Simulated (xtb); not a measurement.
**C3H5FZn (SMILES FC1C[CH]1[ZnH]): GFN0-xTB**

What is the electronic atomisation energy of C3H5FZn at GFN0-xTB? 

The results are computed with xtb 6.7.1.

9 further runs of the same task are left out: 9 set aside as unsound or not needed.

### Step 1. Starting point

The species is C3H5FZn (10 atoms), meant as a singlet with charge 0. As SMILES, `FC1C[CH]1[ZnH]`. The shape comes from GFN2-xTB, which is rough for such elements, and wasn't checked as a minimum.

Bond lengths: F1–C2 1.370 Å, C2–C3 1.487 Å, C2–C4 1.498 Å, C3–C4 1.519 Å, C4–Zn5 1.990 Å, C2–H6 1.087 Å, C3–H7 1.083 Å, C3–H8 1.081 Å, C4–H9 1.084 Å, Zn5–H10 1.527 Å. Some angles: F1–C2–C3 117.4°, F1–C2–C4 117.8°, C3–C2–C4 61.2°, C2–C3–C4 59.8°, C2–C4–C3 59.1°, C2–C4–Zn5 115.6°, C3–C4–Zn5 116.9°, F1–C2–H6 109.2°, C3–C2–H6 121.3°, C4–C2–H6 123.0°.

### Step 2. Energy and forces at GFN0-xTB

Input file mol.coord:

```
$coord
     -3.240804714688     -1.778081105183      2.194633434834  f
     -1.071966041455     -0.519617992488      1.550841538697  c
      0.816078226920     -1.903899070560     -0.003344815241  c
     -0.729472078628      0.219699559249     -1.159876100773  c
      1.038064354779      3.488453323320     -1.740305479952  zn
     -0.493048443176      0.674707815536      3.118104797416  h
      2.799289102931     -1.626846323429      0.420974288783  h
      0.348087552156     -3.817190079960     -0.543352952614  h
     -2.254216499544     -0.509564649505     -2.318618365871  h
      2.787988540705      5.772357420282     -1.519018550758  h
$end
```

The run is started by

```bash
$ xtb --grad --gfn0 --json -c 0 --parallel 1 -- mol.coord > out.txt 2> xtb.err
```

Output:

```text
* xtb version 6.7.1
[...]
[WARNING] Please study the warnings concerning your input carefully
-1- prog_main_parseArguments: The use of '--gfn0' is discouraged, please use '--gfn 0' next time
########################################################################
[...]
          :  # basis functions                  30          :
[...]
          :  # electrons                        26          :
[...]
 Zeroth order Hamiltonian       ...        0 min,  0.000 sec ( 12.153%)
[...]
         ::                     SUMMARY                     ::
         :::::::::::::::::::::::::::::::::::::::::::::::::::::
         :: total energy             -13.804986284737 Eh    ::
         :: gradient norm              0.025346013701 Eh/a0 ::
         :: HOMO-LUMO gap              5.444207794319 eV    ::
         ::.................................................::
         :: H0 energy                -13.873285134273 Eh    ::
         :: repulsion energy           0.146195484480 Eh    ::
         :: electrostat energy        -0.062846395497 Eh    ::
         :: -> Gsolv                   0.000000000000 Eh    ::
         ::    -> Gsasa                0.000000000000 Eh    ::
         ::    -> Gshift               0.000000000000 Eh    ::
         :: dispersion energy         -0.002276891567 Eh    ::
         :: short-range corr.         -0.012773347880 Eh    ::
         :: add. restraining           0.000000000000 Eh    ::
         :: total charge               0.000000000000 e     ::
         :::::::::::::::::::::::::::::::::::::::::::::::::::::
[...]
        13        2.0000           -0.4128810             -11.2351 (HOMO)
        14                         -0.2128100              -5.7909 (LUMO)
[...]
     #   Z          covCN         q      C6AA      α(0)
     1   9 f        0.783    -0.244    11.752     3.949
     2   6 c        3.674     0.195    19.801     6.448
     3   6 c        3.812    -0.280    29.311     7.800
     4   6 c        3.713     0.025    22.686     6.885
     5  30 zn       1.736    -0.209   122.589    21.733
     6   1 h        0.925     0.047     2.361     2.403
     7   1 h        0.925     0.127     1.558     1.952
     8   1 h        0.926     0.135     1.495     1.912
     9   1 h        0.925     0.083     1.950     2.184
    10   1 h        0.881     0.121     1.613     1.988
[...]
          | TOTAL ENERGY              -13.804986284737 Eh   |
          | GRADIENT NORM               0.025346013701 Eh/α |
          | HOMO-LUMO GAP               5.444207794319 eV   |
           -------------------------------------------------
[...]
```

Standard error:

```text
normal termination of xtb
```

Run time: 0.029 s. Hardware: 1 thread of Intel Xeon 6975P-C (Granite Rapids), shared host.

### Step 3. The C atom: the energy at GFN0-xTB

Input file struc.tmol:

```
$coord
      0.000000000000      0.000000000000      0.000000000000  c
$end
```

Run the same way, it converges to -1.87986 Eh (log not shown).

### Step 4. The F atom: a single-point energy at GFN0-xTB

Input file xtb.inp:

```
$chrg 0
$spin 1
$end
```

Input file coord:

```
$coord
      0.000000000000      0.000000000000      0.000000000000  f
$end
```

Run the same way, it converges to -3.78100 Eh (log not shown).

### Step 5. The H atom: a single-point energy at GFN0-xTB

Input file detailed.inp:

```
$chrg 0
$spin 1
$end
```

Input file input.xyz:

```xyz
1

H      0.00000000     0.00000000     0.00000000
```

Run the same way, it converges to -0.43814 Eh (log not shown).

### Step 6. The Zn atom: the energy at GFN0-xTB

Input file geom.xyz:

```xyz
1

Zn     0.000000     0.000000     0.000000
```

Run the same way, it converges to -0.81220 Eh (log not shown).

### Step 7. Summary of results

Level: GFN0-xTB.

| quantity | value |
| --- | --- |
| molecule: total energy | -13.80499 Eh |
| molecule: dipole moment | 2.06 D |
| molecule: HOMO energy | -11.24 eV |
| molecule: LUMO energy | -5.79 eV |
| molecule: HOMO–LUMO gap | 5.44 eV |
| molecule: dispersion energy | -5.98 kJ/mol |
| molecule: largest force on an atom | 0.729 eV/Å |
| molecule: mean polarisability (D4 model) | 57.3 bohr³ |
| C atom: total energy | -1.87986 Eh |
| C atom: dipole moment | 0.00 D |
| C atom: HOMO energy (partly filled) | -9.80 eV |
| C atom: LUMO energy | -9.80 eV |
| C atom: mean polarisability (D4 model) | 12.3 bohr³ |
| F atom: total energy | -3.78100 Eh |
| F atom: dipole moment | 0.00 D |
| F atom: HOMO energy (partly filled) | -12.10 eV |
| F atom: mean polarisability (D4 model) | 3.6 bohr³ |
| H atom: total energy | -0.43814 Eh |
| H atom: dipole moment | 0.00 D |
| H atom: HOMO energy (partly filled) | -11.92 eV |
| H atom: mean polarisability (D4 model) | 5.0 bohr³ |
| Zn atom: total energy | -0.81220 Eh |
| Zn atom: dipole moment | 0.00 D |
| Zn atom: HOMO energy | -11.05 eV |
| Zn atom: LUMO energy | -2.78 eV |
| Zn atom: HOMO–LUMO gap | 8.27 eV |
| electronic atomisation energy | 37.593 eV |

In words: The method runs without spin polarisation, so open shells lack the exchange term that lowers high spin: such energies come out too high. The largest force (molecule) is 0.73 eV/Å: the shape isn't a stationary point for this species at this level. Taking the molecule apart into free atoms costs 37.59 eV (867 kcal/mol), before zero-point energy and without spin-orbit coupling. Tight-binding and semi-empirical models aren't fitted to free atoms, so this value can be far from the true one.
